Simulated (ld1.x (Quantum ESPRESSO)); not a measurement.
# Dy: generating and testing a TM potential, part 2 of 2

Do these settings give a usable potential? It is generated, then checked for transferability, scattering, ghosts and hardness.

ld1.x (Quantum ESPRESSO) 7.5; PBEsol, scalar-relativistic. Step numbers count through all parts.

## 3. Transferability test

Dy.test.in reads:

```
 &input
   title='Dy', zed=66., rel=1, dft='PBESOL', iswitch=2,
   config='[Xe] 4f10 5d0 6s2 6p0'
 /
 &test
   file_pseudo='Dy.UPF', nconf=8,
   configts(1)='4f10 5d0 6s2 6p0',
   configts(2)='4f10 5d0 6s1 6p0',
   configts(3)='4f10 5d0 6s0 6p0',
   configts(4)='4f9 5d0 6s0 6p0',
   configts(5)='4f10 5d1 6s1 6p0',
   configts(6)='4f9 5d1 6s1 6p0',
   configts(7)='4f10 5d0 6s0 6p2',
   configts(8)='4f10 5d0.5 6s1.5 6p0'
 /
```

Started as:

```console
$ ld1.x < Dy.test.in > Dy.test.out
```

Dy.test.out, the pseudopotential blocks, each with the warnings that came before it:

```text
     Warning: n=4, l=3 expected 0 nodes, found 1
     ---------------------- Testing the pseudopotential ----------------------

     Dy
     scalar relativistic calculation

     atomic number is 66.00   valence charge is 12.00
     dft =PBESOL   lsd =0 sic =0 latt =0  beta=0.20 tr2=1.0E-14
     mesh =1265 r(mesh) = 100.51885 xmin = -7.00 dx = 0.01250

     n l     nl             e AE (Ry)        e PS (Ry)    De AE-PS (Ry)
     4 3     4F   1(10.00)       -0.23166       -0.23163       -0.00002
     3 2     5D   1( 0.00)       -0.08735       -0.08735        0.00000
     1 0     6S   1( 2.00)       -0.27664       -0.27664        0.00000
     2 1     6P   1( 0.00)       -0.08383       -0.08383       -0.00000

     eps = 8.6E-15  iter = 13

     Etot =  -24306.486801 Ry,  -12153.243401 Ha, -330706.600317 eV
     Etotps =  -197.847126 Ry,     -98.923563 Ha,   -2691.847281 eV

     Ekin =     325.079591 Ry,     162.539795 Ha,    4422.933152 eV
     Encl =    -182.870719 Ry,     -91.435359 Ha,   -2488.082883 eV
     Ehrt =     116.303326 Ry,      58.151663 Ha,    1582.387364 eV
     Ecxc =    -113.821644 Ry,     -56.910822 Ha,   -1548.622358 eV
     (Ecc =     -80.493389 Ry,     -40.246695 Ha,   -1095.168355 eV)
     Epseu=    -342.537680 Ry,    -171.268840 Ha,   -4660.462556 eV

     ---------------------- End of pseudopotential test ----------------------

     ---------------------- Testing the pseudopotential ----------------------

     Dy
     scalar relativistic calculation

     atomic number is 66.00   valence charge is 12.00
     dft =PBESOL   lsd =0 sic =0 latt =0  beta=0.20 tr2=1.0E-14
     mesh =1265 r(mesh) = 100.51885 xmin = -7.00 dx = 0.01250

     n l     nl             e AE (Ry)        e PS (Ry)    De AE-PS (Ry)
     4 3     4F   1(10.00)       -0.70512       -0.70182       -0.00330
     3 2     5D   1( 0.00)       -0.50555       -0.50680        0.00125
     1 0     6S   1( 1.00)       -0.64934       -0.65074        0.00140
     2 1     6P   1( 0.00)       -0.39595       -0.39658        0.00064

     eps = 1.8E-15  iter = 10

     Etot =  -24306.027396 Ry,  -12153.013698 Ha, -330700.349786 eV
     Etotps =  -197.387105 Ry,     -98.693552 Ha,   -2685.588371 eV
     dEtot_ae =       0.459406 Ry
     dEtot_ps =       0.460021 Ry,   Delta E=      -0.000616 Ry

     Ekin =     325.518545 Ry,     162.759272 Ha,    4428.905426 eV
     Encl =    -177.175782 Ry,     -88.587891 Ha,   -2410.599314 eV
     Ehrt =     110.963657 Ry,      55.481828 Ha,    1509.737463 eV
     Ecxc =    -113.553604 Ry,     -56.776802 Ha,   -1544.975485 eV
     (Ecc =     -80.493389 Ry,     -40.246695 Ha,   -1095.168355 eV)
     Epseu=    -343.139921 Ry,    -171.569960 Ha,   -4668.656461 eV

     ---------------------- End of pseudopotential test ----------------------

     ---------------------- Testing the pseudopotential ----------------------

     Dy
     scalar relativistic calculation

     atomic number is 66.00   valence charge is 12.00
     dft =PBESOL   lsd =0 sic =0 latt =0  beta=0.20 tr2=1.0E-14
     mesh =1265 r(mesh) = 100.51885 xmin = -7.00 dx = 0.01250

     n l     nl             e AE (Ry)        e PS (Ry)    De AE-PS (Ry)
     4 3     4F   1(10.00)       -1.25710       -1.25946        0.00236
     3 2     5D   1( 0.00)       -0.99155       -1.00020        0.00865  !
     1 0     6S   1( 0.00)       -1.05342       -1.06328        0.00985  !
     2 1     6P   1( 0.00)       -0.73338       -0.74290        0.00952  !

     eps = 3.2E-15  iter =  7

     Etot =  -24305.178124 Ry,  -12152.589062 Ha, -330688.794851 eV
     Etotps =  -196.533025 Ry,     -98.266512 Ha,   -2673.968024 eV
     dEtot_ae =       1.308678 Ry
     dEtot_ps =       1.314101 Ry,   Delta E=      -0.005424 Ry

     Ekin =     326.165060 Ry,     163.082530 Ha,    4437.701718 eV
     Encl =    -170.500080 Ry,     -85.250040 Ha,   -2319.771770 eV
     Ehrt =     105.132683 Ry,      52.566341 Ha,    1430.403021 eV
     Ecxc =    -113.274559 Ry,     -56.637279 Ha,   -1541.178884 eV
     (Ecc =     -80.493389 Ry,     -40.246695 Ha,   -1095.168355 eV)
     Epseu=    -344.056129 Ry,    -172.028065 Ha,   -4681.122109 eV

     ---------------------- End of pseudopotential test ----------------------

     Warning: n=3, l=2 expected 0 nodes, found 1
     ---------------------- Testing the pseudopotential ----------------------

     Dy
     scalar relativistic calculation

     atomic number is 66.00   valence charge is 12.00
     dft =PBESOL   lsd =0 sic =0 latt =0  beta=0.20 tr2=1.0E-14
     mesh =1265 r(mesh) = 100.51885 xmin = -7.00 dx = 0.01250

     n l     nl             e AE (Ry)        e PS (Ry)    De AE-PS (Ry)
     4 3     4F   1( 9.00)       -2.55299       -2.92718        0.37418  !
     3 2     5D   1( 0.00)       -1.82387       -1.89055        0.06667  !
     1 0     6S   1( 0.00)       -1.68383       -1.73001        0.04618  !
     2 1     6P   1( 0.00)       -1.26940       -1.30896        0.03956  !

     eps = 4.9E-16  iter =  7

     Etot =  -24303.289198 Ry,  -12151.644599 Ha, -330663.094705 eV
     Etotps =  -194.467407 Ry,     -97.233703 Ha,   -2645.863859 eV
     dEtot_ae =       3.197603 Ry
     dEtot_ps =       3.379719 Ry,   Delta E=      -0.182116 Ry

     Ekin =     306.748490 Ry,     153.374245 Ha,    4173.525825 eV
     Encl =    -156.179359 Ry,     -78.089679 Ha,   -2124.928429 eV
     Ehrt =      89.106629 Ry,      44.553314 Ha,    1212.357448 eV
     Ecxc =    -110.865062 Ry,     -55.432531 Ha,   -1508.396010 eV
     (Ecc =     -80.493389 Ry,     -40.246695 Ha,   -1095.168355 eV)
     Epseu=    -323.278105 Ry,    -161.639053 Ha,   -4398.422693 eV

     ---------------------- End of pseudopotential test ----------------------

     ---------------------- Testing the pseudopotential ----------------------

     Dy
     scalar relativistic calculation

     atomic number is 66.00   valence charge is 12.00
     dft =PBESOL   lsd =0 sic =0 latt =0  beta=0.20 tr2=1.0E-14
     mesh =1265 r(mesh) = 100.51885 xmin = -7.00 dx = 0.01250

     n l     nl             e AE (Ry)        e PS (Ry)    De AE-PS (Ry)
     4 3     4F   1(10.00)       -0.17927       -0.16655       -0.01272  !
     3 2     5D   1( 1.00)       -0.06507       -0.06455       -0.00052
     1 0     6S   1( 1.00)       -0.26198       -0.26294        0.00096
     2 1     6P   1( 0.00)       -0.08236       -0.08364        0.00127

     eps = 7.8E-15  iter = 11

     Etot =  -24306.293097 Ry,  -12153.146548 Ha, -330703.964830 eV
     Etotps =  -197.652416 Ry,     -98.826208 Ha,   -2689.198111 eV
     dEtot_ae =       0.193705 Ry
     dEtot_ps =       0.194710 Ry,   Delta E=      -0.001006 Ry

     Ekin =     325.144405 Ry,     162.572203 Ha,    4423.814997 eV
     Encl =    -183.328293 Ry,     -91.664147 Ha,   -2494.308497 eV
     Ehrt =     116.973399 Ry,      58.486700 Ha,    1591.504173 eV
     Ecxc =    -113.891789 Ry,     -56.945895 Ha,   -1549.576737 eV
     (Ecc =     -80.493389 Ry,     -40.246695 Ha,   -1095.168355 eV)
     Epseu=    -342.550137 Ry,    -171.275069 Ha,   -4660.632048 eV

     ---------------------- End of pseudopotential test ----------------------

     ---------------------- Testing the pseudopotential ----------------------

     Dy
     scalar relativistic calculation

     atomic number is 66.00   valence charge is 12.00
     dft =PBESOL   lsd =0 sic =0 latt =0  beta=0.20 tr2=1.0E-14
     mesh =1265 r(mesh) = 100.51885 xmin = -7.00 dx = 0.01250

     n l     nl             e AE (Ry)        e PS (Ry)    De AE-PS (Ry)
     4 3     4F   1( 9.00)       -1.15356       -1.44318        0.28961  !
     3 2     5D   1( 1.00)       -0.61022       -0.63653        0.02631  !
     1 0     6S   1( 1.00)       -0.70224       -0.70176       -0.00048
     2 1     6P   1( 0.00)       -0.42549       -0.41938       -0.00611  !

     eps = 7.6E-15  iter = 12

     Etot =  -24305.659075 Ry,  -12152.829537 Ha, -330695.338521 eV
     Etotps =  -196.898512 Ry,     -98.449256 Ha,   -2678.940731 eV
     dEtot_ae =       0.827727 Ry
     dEtot_ps =       0.948614 Ry,   Delta E=      -0.120887 Ry

     Ekin =     307.409938 Ry,     153.704969 Ha,    4182.525277 eV
     Encl =    -172.449164 Ry,     -86.224582 Ha,   -2346.290402 eV
     Ehrt =     103.691350 Ry,      51.845675 Ha,    1410.792688 eV
     Ecxc =    -111.962735 Ry,     -55.981367 Ha,   -1523.330613 eV
     (Ecc =     -80.493389 Ry,     -40.246695 Ha,   -1095.168355 eV)
     Epseu=    -323.587901 Ry,    -161.793951 Ha,   -4402.637680 eV

     ---------------------- End of pseudopotential test ----------------------

     ---------------------- Testing the pseudopotential ----------------------

     Dy
     scalar relativistic calculation

     atomic number is 66.00   valence charge is 12.00
     dft =PBESOL   lsd =0 sic =0 latt =0  beta=0.20 tr2=1.0E-14
     mesh =1265 r(mesh) = 100.51885 xmin = -7.00 dx = 0.01250

     n l     nl             e AE (Ry)        e PS (Ry)    De AE-PS (Ry)
     4 3     4F   1(10.00)       -0.43411       -0.44110        0.00699  !
     3 2     5D   1( 0.00)       -0.23108       -0.23600        0.00493
     1 0     6S   1( 0.00)       -0.38217       -0.38445        0.00228
     2 1     6P   1( 2.00)       -0.16839       -0.16810       -0.00029

     eps = 5.8E-15  iter = 24

     Etot =  -24306.080477 Ry,  -12153.040239 Ha, -330701.071997 eV
     Etotps =  -197.438315 Ry,     -98.719158 Ha,   -2686.285131 eV
     dEtot_ae =       0.406324 Ry
     dEtot_ps =       0.408811 Ry,   Delta E=      -0.002487 Ry

     Ekin =     325.999565 Ry,     162.999782 Ha,    4435.450037 eV
     Encl =    -180.365994 Ry,     -90.182997 Ha,   -2454.004366 eV
     Ehrt =     113.995871 Ry,      56.997936 Ha,    1550.992840 eV
     Ecxc =    -113.686266 Ry,     -56.843133 Ha,   -1546.780452 eV
     (Ecc =     -80.493389 Ry,     -40.246695 Ha,   -1095.168355 eV)
     Epseu=    -343.381491 Ry,    -171.690745 Ha,   -4671.943189 eV

     ---------------------- End of pseudopotential test ----------------------

     ---------------------- Testing the pseudopotential ----------------------

     Dy
     scalar relativistic calculation

     atomic number is 66.00   valence charge is 12.00
     dft =PBESOL   lsd =0 sic =0 latt =0  beta=0.20 tr2=1.0E-14
     mesh =1265 r(mesh) = 100.51885 xmin = -7.00 dx = 0.01250

     n l     nl             e AE (Ry)        e PS (Ry)    De AE-PS (Ry)
     4 3     4F   1(10.00)       -0.19994       -0.19264       -0.00730  !
     3 2     5D   1( 0.50)       -0.07268       -0.07208       -0.00060
     1 0     6S   1( 1.50)       -0.26692       -0.26722        0.00030
     2 1     6P   1( 0.00)       -0.08143       -0.08200        0.00057

     eps = 9.7E-15  iter = 19

     Etot =  -24306.390896 Ry,  -12153.195448 Ha, -330705.295455 eV
     Etotps =  -197.750890 Ry,     -98.875445 Ha,   -2690.537921 eV
     dEtot_ae =       0.095906 Ry
     dEtot_ps =       0.096236 Ry,   Delta E=      -0.000331 Ry

     Ekin =     325.107790 Ry,     162.553895 Ha,    4423.316818 eV
     Encl =    -183.162648 Ry,     -91.581324 Ha,   -2492.054786 eV
     Ehrt =     116.707553 Ry,      58.353777 Ha,    1587.887155 eV
     Ecxc =    -113.862069 Ry,     -56.931034 Ha,   -1549.172369 eV
     (Ecc =     -80.493389 Ry,     -40.246695 Ha,   -1095.168355 eV)
     Epseu=    -342.541515 Ry,    -171.270758 Ha,   -4660.514739 eV

     ---------------------- End of pseudopotential test ----------------------
```

Energies count from the reference configuration 4f10 5d0 6s2 6p0; the error is all-electron less pseudo. A star marks tests that logged a warning.

```tsv
valence configuration	charge	ΔE all-electron (eV)	error AE − PS (meV)
4f10 5d0 6s1 6p0	+1	6.251	-8.4
4f10 5d0 6s0 6p0	+2	17.805	-74
4f9 5d0 6s0 6p0 *	+3	43.506	-2478
4f10 5d1 6s1 6p0	0	2.635	-14
4f9 5d1 6s1 6p0	+1	11.262	-1645
4f10 5d0 6s0 6p2	0	5.528	-34
4f10 5d0.5 6s1.5 6p0	0	1.305	-4.5
```

## 4. Scattering by logarithmic derivatives

Taken from the files of the generation run. The phase is arctan(r·u′/u) with u = r·R, unwrapped, with energies in Ry. A pole is an energy at which the radial function vanishes at the test radius. The pseudo phase is shifted by a multiple of π to meet the all-electron one at the reference energy. Levels narrower than the energy grid can be missing from the poles. The last column is the largest difference on the grid between −1 and +1 Ry.

| channel | radius (bohr) | reference (Ry) | poles AE | poles PS | window around the reference with phases within 0.05 rad (Ry) | largest difference near zero (rad) |
| --- | --- | --- | --- | --- | --- | --- |
| s | 4.02 | -0.28 | 0.46, 4.12 | 0.44, 3.00 | below 1.2 | 0.021 |
| p | 4.02 | -0.08 | -1.85, 1.20 | 1.04, 4.33 | -1.8 to 1.3 | 0.032 |
| d | 4.02 | -0.09 | 0.17, 2.64 | 0.17, 3.19 | below 0.7 | 0.114 |
| f | 4.02 | -0.23 | -0.23, 1.90, 4.88 | -0.23, 2.54 | below 0.4 | 0.607 |

Phases (rad) along the scan:

| E (Ry) | f AE | f PS | p AE | p PS |
| --- | --- | --- | --- | --- |
| -2.00 | 1.410 | 1.410 | 1.352 | -1.761 |
| -1.52 | 1.391 | 1.392 | -1.781 | -1.794 |
| -1.04 | 1.365 | 1.366 | -1.844 | -1.851 |
| -0.56 | 1.320 | 1.323 | -1.974 | -1.979 |
| -0.08 | -1.875 | -1.866 | -2.559 | -2.559 |
| 0.40 | -2.095 | -2.041 | -4.300 | -4.325 |
| 0.88 | -3.376 | -2.769 | -4.629 | -4.661 |
| 1.36 | -4.490 | -4.248 | -4.745 | -4.800 |
| 1.84 | -4.697 | -4.566 | -4.835 | -4.981 |
| 2.32 | -4.819 | -4.678 | -4.979 | -6.071 |
| 2.80 | -5.030 | -4.746 | -5.637 | -7.546 |
| 3.28 | -6.785 | -4.809 | -7.421 | -7.731 |
| 3.76 | -7.644 | -4.898 | -7.690 | -7.802 |
| 4.24 | -7.775 | -5.128 | -7.777 | -7.847 |
| 4.72 | -7.838 | -6.688 | -7.825 | -7.884 |

## 5. Cutoff and ghost test in a Bessel basis

A separate test, outside the generator: the pseudo-atom's Hamiltonian at the reference potential is diagonalised in spherical Bessel functions j_l(qr) that vanish at 20 bohr, with q² up to the cutoff.

All-electron valence levels (Ry): 6p -0.0838, 5d -0.0873, 4f -0.2317, 6s -0.2766. The lowest levels of each channel (Ry) by cutoff; the last column sums, over occupied levels, occupation times the distance from the level at 400 Ry. A positive value at high cutoff is not a bound level.

| cutoff (Ry) | p #1 | d #1 | f #1 | s #1 | Σ f·Δε (mRy) |
| --- | --- | --- | --- | --- | --- |
| 8 | -0.0837 | -0.0579 | 0.0966 | -0.2760 | 3281.0 |
| 15 | -0.0838 | -0.0870 | 0.0966 | -0.2766 | 3279.9 |
| 25 | -0.0838 | -0.0873 | 0.0966 | -0.2766 | 3279.8 |
| 40 | -0.0838 | -0.0873 | 0.0966 | -0.2766 | 3279.8 |
| 55 | -0.0838 | -0.0873 | 0.0966 | -0.2766 | 3279.8 |
| 90 | -0.0838 | -0.0873 | 0.0966 | -0.2766 | 3279.8 |
| 120 | -0.0838 | -0.0873 | 0.0966 | -0.2766 | 3279.7 |
| 180 | -0.0838 | -0.0873 | -0.0249 | -0.2766 | 2064.4 |
| 260 | -0.0838 | -0.0873 | -0.2289 | -0.2766 | 24.6 |
| 300 | -0.0838 | -0.0873 | -0.2311 | -0.2766 | 2.6 |
| 400 | -0.0838 | -0.0873 | -0.2314 | -0.2766 | 0.0 |

The sum stays within 10 mRy from 300 Ry and within 1 mRy only somewhere over 300 Ry. The sum leaves out empty levels, which can need more. Ghost test: no level below the all-electron spectrum of its channel (p, d, f, s tested).

## 6. What came out

The summary covers parts 1 to 2.

| quantity | value |
| --- | --- |
| cutoffs for 10 and 1 mRy, occupied levels | 300 Ry and over 300 Ry |
| bound ghosts | none found |
| largest test error (AE − PS) | -2478 meV, for 4f9 5d0 6s0 6p0 (one of 2 tests with a warning) |
| largest phase difference near zero energy, channels read | 0.607 rad |

The worst unpolarised test, 4f9 5d0 6s0 6p0, is off by 2478 meV on 43.5 eV; by total energies transferability rates as poor. It counts as very hard, with 300 Ry needed at the looser tolerance. The tighter tolerance needs over 300 Ry, and converged work needs a cutoff nearer that. The slowest occupied level is 4f: taken alone it needs 300 Ry to come within 1 mRy, against 8 Ry for 6s. It is free of bound ghosts as far as tested. Near zero energy the largest phase difference among the channels read is 0.61 rad, in the f channel. These are tests on the free atom; a crystal test is still owed.

Time and hardware: the run behind this needed 1.8 s of wall time on one thread of Arm Neoverse V2. The machine was shared, so the time is rough.
